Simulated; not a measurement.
# C5H8BP (B(phosphinine)H3): revPBE0/aug-cc-pVDZ (density fitting with cc-pVTZ-jkfit, paw set gaussian, start density atoms)

Aim: the energy difference between two shapes of C5H8BP (B(phosphinine)H3) at revPBE0/aug-cc-pVDZ (density fitting with cc-pVTZ-jkfit, paw set gaussian, start density atoms), from 2 runs. 

The results are computed with an electronic-structure code.

2 further runs of the same task are left out: 2 set aside as unsound or not needed.

### Step 1. The structure to begin with

C5H8BP has 15 atoms, charge 0, and is taken as a singlet. SMILES: `[H]B([H])([H])<-p1ccccc1`. The coordinates come from a GFN2-xTB relaxation.

Bond lengths: B1–P2 1.945 Å, P2–C3 1.727 Å, C3–C4 1.380 Å, C4–C5 1.387 Å, C5–C6 1.387 Å, P2–C7 1.728 Å, C6–C7 1.381 Å, C3–H8 1.083 Å, C4–H9 1.083 Å, C5–H10 1.080 Å, C6–H11 1.083 Å, C7–H12 1.083 Å, B1–H13 1.187 Å, B1–H14 1.187 Å, B1–H15 1.192 Å. Some angles: B1–P2–C3 128.1°, B1–P2–C7 128.7°, C3–P2–C7 102.7°, P2–C3–C4 123.3°, C3–C4–C5 123.8°, C4–C5–C6 123.1°, C5–C6–C7 123.8°, P2–C7–C6 123.3°, P2–B1–H13 105.8°, P2–B1–H14 105.6°.

### Step 2. A single-point energy at revPBE0/aug-cc-pVDZ (density fitting with cc-pVTZ-jkfit, paw set gaussian, start density atoms)

in.yaml

```yaml
crystal:
  periodic: [false, false, false]
  atoms:
    - {symbol: B, position_ang: [1.028180, 1.672970, -2.014340]}
    - {symbol: P, position_ang: [0.362410, 0.580940, -0.548490]}
    - {symbol: C, position_ang: [-1.208220, 0.605470, 0.170260]}
    - {symbol: C, position_ang: [-1.625620, -0.314040, 1.111210]}
    - {symbol: C, position_ang: [-0.838680, -1.359260, 1.570970]}
    - {symbol: C, position_ang: [0.458030, -1.580790, 1.132450]}
    - {symbol: C, position_ang: [1.096910, -0.795730, 0.193650]}
    - {symbol: H, position_ang: [-1.883520, 1.396690, -0.130050]}
    - {symbol: H, position_ang: [-2.626540, -0.216540, 1.512590]}
    - {symbol: H, position_ang: [-1.254740, -2.031340, 2.306710]}
    - {symbol: H, position_ang: [0.999220, -2.421410, 1.549640]}
    - {symbol: H, position_ang: [2.114320, -1.034810, -0.089410]}
    - {symbol: H, position_ang: [2.205560, 1.724750, -1.870590]}
    - {symbol: H, position_ang: [0.470680, 2.716460, -1.913070]}
    - {symbol: H, position_ang: [0.702000, 1.056650, -2.981550]}
basis:
  gaussian:
    orbitals: aug-cc-pVDZ
    fitting: {mean_field: cc-pVTZ-jkfit}
hamiltonian:
  xc: {name: revPBE0}
```

Started as:

```console
$ dft run in.yaml --threads 1 --pin off --max-ram 3480MiB --events-out events.jsonl --progress --plain --runs-dir runs
```

Log:

```text
Warning: RAYON_NUM_THREADS=1 ignored (pool sized by the plan → 1); use --threads N
Functional definition: revPBE0
  name "revPBE0"
  parameter a = 0.25
  parameter kappa = 1.245
  parameter beta = 0.06672455060314922
  exchange = (1 - a)*pbe_x(kappa = kappa, mu = beta*pi^2/3) + a*exact_x
  correlation = pbe_c(beta = beta)
835 factors; integrals over basis functions are off by at most 2.0e-1 eV
mean field evaluation 1: about -15262.8671 eV, gradient 6.9e1 eV
mean field evaluation 2: about -15252.0971 eV, gradient 9.2e1 eV
mean field evaluation 4: about -15276.1022 eV, gradient 6.5e0 eV
mean field evaluation 8: about -15276.2234 eV, gradient 4.2e-1 eV
mean field evaluation 16: about -15276.2239 eV, gradient 1.3e-4 eV
mean field -15276.22392862 eV, -561.3908747805 hartree, gradient 4.3e-5 eV, S^2 0.000000; 0 other end points of the search recorded, 0 dependent functions left out
reference -15276.22404151 eV, -561.3908789289 hartree; 29, 29 occupied and 208, 208 virtual orbitals, 835 factors
Total energy: -15276.22404151 eV, -561.3908789289 hartree
```

Wall time 30 s (1 thread of Intel Xeon at 2.50GHz (Skylake/Cascade Lake), shared host); peak memory 0.47 GiB.

### Step 3. The distorted shape, same level

in.yaml

```yaml
crystal:
  periodic: [false, false, false]
  atoms:
    - {symbol: B, position_ang: [1.086651, 1.659414, -2.035923]}
    - {symbol: P, position_ang: [0.407262, 0.505761, -0.522813]}
    - {symbol: C, position_ang: [-1.212333, 0.652227, 0.227822]}
    - {symbol: C, position_ang: [-1.569191, -0.314890, 1.168601]}
    - {symbol: C, position_ang: [-0.837544, -1.252876, 1.627856]}
    - {symbol: C, position_ang: [0.536307, -1.518750, 1.143355]}
    - {symbol: C, position_ang: [1.059114, -0.770616, 0.227915]}
    - {symbol: H, position_ang: [-1.841145, 1.375535, -0.072394]}
    - {symbol: H, position_ang: [-2.614327, -0.255580, 1.510630]}
    - {symbol: H, position_ang: [-1.269710, -2.001364, 2.241842]}
    - {symbol: H, position_ang: [0.934660, -2.415571, 1.518309]}
    - {symbol: H, position_ang: [2.035825, -1.118308, -0.122792]}
    - {symbol: H, position_ang: [2.149456, 1.732066, -1.900421]}
    - {symbol: H, position_ang: [0.494789, 2.686462, -1.893196]}
    - {symbol: H, position_ang: [0.749431, 1.048724, -2.892702]}
basis:
  gaussian:
    orbitals: aug-cc-pVDZ
    fitting: {mean_field: cc-pVTZ-jkfit}
hamiltonian:
  xc: {name: revPBE0}
```

Started as:

```console
$ dft run in.yaml --threads 1 --pin off --max-ram 3480MiB --events-out events.jsonl --progress --plain --runs-dir runs
```

Log, shortened:

```text
Warning: RAYON_NUM_THREADS=1 ignored (pool sized by the plan → 1); use --threads N
[... 7 set-up lines as earlier in the session ...]
835 factors; integrals over basis functions are off by at most 2.0e-1 eV
mean field evaluation 1: about -15259.3703 eV, gradient 7.4e1 eV
mean field evaluation 2: about -15247.9889 eV, gradient 9.7e1 eV
mean field evaluation 4: about -15274.2219 eV, gradient 7.4e0 eV
mean field evaluation 8: about -15274.3784 eV, gradient 3.5e-1 eV
mean field evaluation 16: about -15274.3788 eV, gradient 5.0e-5 eV
mean field -15274.37877501 eV, -561.3230666359 hartree, gradient 5.0e-5 eV, S^2 0.000000; 0 other end points of the search recorded, 0 dependent functions left out
reference -15274.37889147 eV, -561.3230709156 hartree; 29, 29 occupied and 208, 208 virtual orbitals, 835 factors
Total energy: -15274.37889147 eV, -561.3230709156 hartree
```

Run time: 29 s. Hardware: 1 thread of Intel Xeon at 2.50GHz (Skylake/Cascade Lake), shared host; peak memory 0.47 GiB.

### Step 4. Results

Level: revPBE0/aug-cc-pVDZ (density fitting with cc-pVTZ-jkfit, paw set gaussian, start density atoms).

| quantity | value |
| --- | --- |
| first shape: total energy | -561.39088 Eh |
| distorted shape: total energy | -561.32307 Eh |
| energy change with the atoms displaced | 1.845 eV |

In words: With the atoms displaced the energy rises by 1.85 eV (178 kJ/mol). The first shape isn't relaxed at this level, so the change isn't measured from a minimum.
